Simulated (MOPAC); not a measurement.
**ZnNH3 (SMILES [NH2][ZnH]) at PM6-ORG**

Wanted: a geometry optimisation of ZnNH3. 

The results are computed with MOPAC 23.2.5.

1 further run of the same task is left out (set aside as unsound or not needed).

### Step 1. The molecule

ZnNH3: 5 atoms, total charge 0, spin state singlet. SMILES: `[NH2][ZnH]`. All atoms were displaced at random from a relaxed shape. The run starts from this shape.

Bond lengths: N1–Zn2 1.810 Å, N1–H3 1.021 Å, N1–H4 0.998 Å, Zn2–H5 1.518 Å. Angles: N1–Zn2–H5 177.5°, Zn2–N1–H3 119.2°, Zn2–N1–H4 121.3°, H3–N1–H4 107.0°.

### Step 2. A structure relaxation at PM6-ORG

input.mop

```
PM6-ORG DISP CYCLES=300 GNORM=0.05 EF MULLIK PRECISE SINGLET THREADS=1 AUX(PRECISION=6)
H3NZn

N     -0.125272 +1    -0.833054 +1    -0.057823 +1
Zn     0.358538 +1     0.910359 +1    -0.108811 +1
H     -1.047738 +1    -1.104714 +1    -0.400939 +1
H      0.068228 +1    -1.401731 +1     0.739462 +1
H      0.818278 +1     2.355167 +1    -0.187917 +1
```

The run is started by

```
$ mopac input.mop
```

input.out:

```text
MOPAC v23.2.5
PM6-ORG CALCULATION RESULTS
[...]
 *  GNORM      - EXIT WHEN GRADIENT NORM DROPS BELOW 0.050
[...]
           Empirical Formula: H3 N Zn  =     5 atoms
      MOLECULAR POINT GROUP   :   Cs
[...]
 CYCLE:     1 TIME:   0.008 TIME LEFT:  2.00D  GRAD.:   219.703 HEAT:  52.93181
[...]
 CYCLE:    24 TIME:   0.000 TIME LEFT:  2.00D  GRAD.:     0.049 HEAT:  34.15051
[...]
     SCF FIELD WAS ACHIEVED
[...]
                              SUM =         34.15051 KCAL/MOL = FINAL HEAT OF FORMATION
          TOTAL ENERGY            =       -249.02277 EV
          ELECTRONIC ENERGY       =       -491.04161 EV
          CORE-CORE REPULSION     =        242.01884 EV
          COSMO AREA              =         69.05 SQUARE ANGSTROMS
          COSMO VOLUME            =         46.09 CUBIC ANGSTROMS
          GRADIENT NORM           =          0.04913          =       0.02197 PER ATOM
          IONIZATION POTENTIAL    =          7.713194 EV
          HOMO LUMO ENERGIES (EV) =         -7.713  0.421
          NO. OF FILLED LEVELS    =          5
          MOLECULAR WEIGHT        =         82.4104         POINT GROUP:  C2v
[...]
                             CARTESIAN COORDINATES
   1    N       -0.190350422    -0.758424591     0.013041958
   2   Zn        0.349273375     0.867427490    -0.107582893
   3    H       -0.907086852    -1.154013813    -0.492670033
   4    H        0.172115167    -1.431230942     0.597730304
   5    H        0.890960357     2.501531089    -0.228519892
           Empirical Formula: H3 N Zn  =     5 atoms
      MOLECULAR POINT GROUP   :   C2v
[...]
              NET ATOMIC CHARGES AND DIPOLE CONTRIBUTIONS
  ATOM NO.   TYPE          CHARGE      No. of ELECS.   s-Pop       p-Pop
    1          N          -0.556834        5.5568     1.55476     4.00207
    2         Zn           0.122134        1.8779     1.10807     0.76980
    3          H           0.159721        0.8403     0.84028
    4          H           0.159715        0.8403     0.84029
    5          H           0.115265        0.8847     0.88474
 DIPOLE           X         Y         Z       TOTAL
 POINT-CHG.     0.643     1.939    -0.144     2.048
 HYBRID        -0.500    -1.510     0.112     1.595
 SUM            0.143     0.429    -0.032     0.454
[...]
 * JOB ENDED NORMALLY *
[...]
```

Wall time 0.1 s (1 thread of Arm Neoverse N1, shared host).

The path in brief:

| step | energy from the first frame kept (eV) | largest force (eV/Å) |
| --- | --- | --- |
| 0 | 0.0000 | 6.8011 |
| 1 | -0.7160 | 1.4139 |
| 2 | -0.7290 | 1.2993 |
| 3 | -0.7321 | 1.4120 |
| 4 | -0.7701 | 0.8534 |
| 5 | -0.7878 | 0.5197 |
| 6 | -0.8071 | 0.2282 |
| 7 | -0.8117 | 0.1661 |
| 8 | -0.8127 | 0.0743 |
| 9 | -0.8133 | 0.0528 |
| 10 | -0.8135 | 0.0355 |
| 11 | -0.8137 | 0.0357 |
| 12 | -0.8138 | 0.0377 |
| 13 | -0.8139 | 0.0383 |
| 14 | -0.8139 | 0.0384 |
| 15 | -0.8140 | 0.0365 |
| 16 | -0.8141 | 0.0313 |
| 17 | -0.8143 | 0.0260 |
| 18 | -0.8143 | 0.0153 |
| 19 | -0.8143 | 0.0146 |
| 20 | -0.8144 | 0.0184 |
| 21 | -0.8144 | 0.0153 |
| 22 | -0.8144 | 0.0060 |
| 23 | -0.8144 | 0.0014 |

After the run. Bond lengths: N1–Zn2 1.717 Å, N1–H3 0.962 Å, N1–H4 0.962 Å, Zn2–H5 1.726 Å. Angles: N1–Zn2–H5 180.0°, Zn2–N1–H3 125.9°, Zn2–N1–H4 125.9°, H3–N1–H4 108.2°.

### Step 3. What came out

At PM6-ORG:

| quantity | value |
| --- | --- |
| total energy at the end | -9.15142 Eh |
| dipole moment | 0.45 D |
| HOMO energy | -7.71 eV |
| LUMO energy | 0.42 eV |
| HOMO–LUMO gap | 8.13 eV |
| dispersion energy | -42.80 kJ/mol |
| heat of formation | 34.2 kcal/mol |

**Reading.** At the final geometry: Bond lengths: N1–Zn2 1.717 Å, N1–H3 0.962 Å, N1–H4 0.962 Å, Zn2–H5 1.726 Å. Angles: N1–Zn2–H5 180.0°, Zn2–N1–H3 125.9°, Zn2–N1–H4 125.9°, H3–N1–H4 108.2°. The optimisation took 23 steps and changed the energy by -0.814 eV.
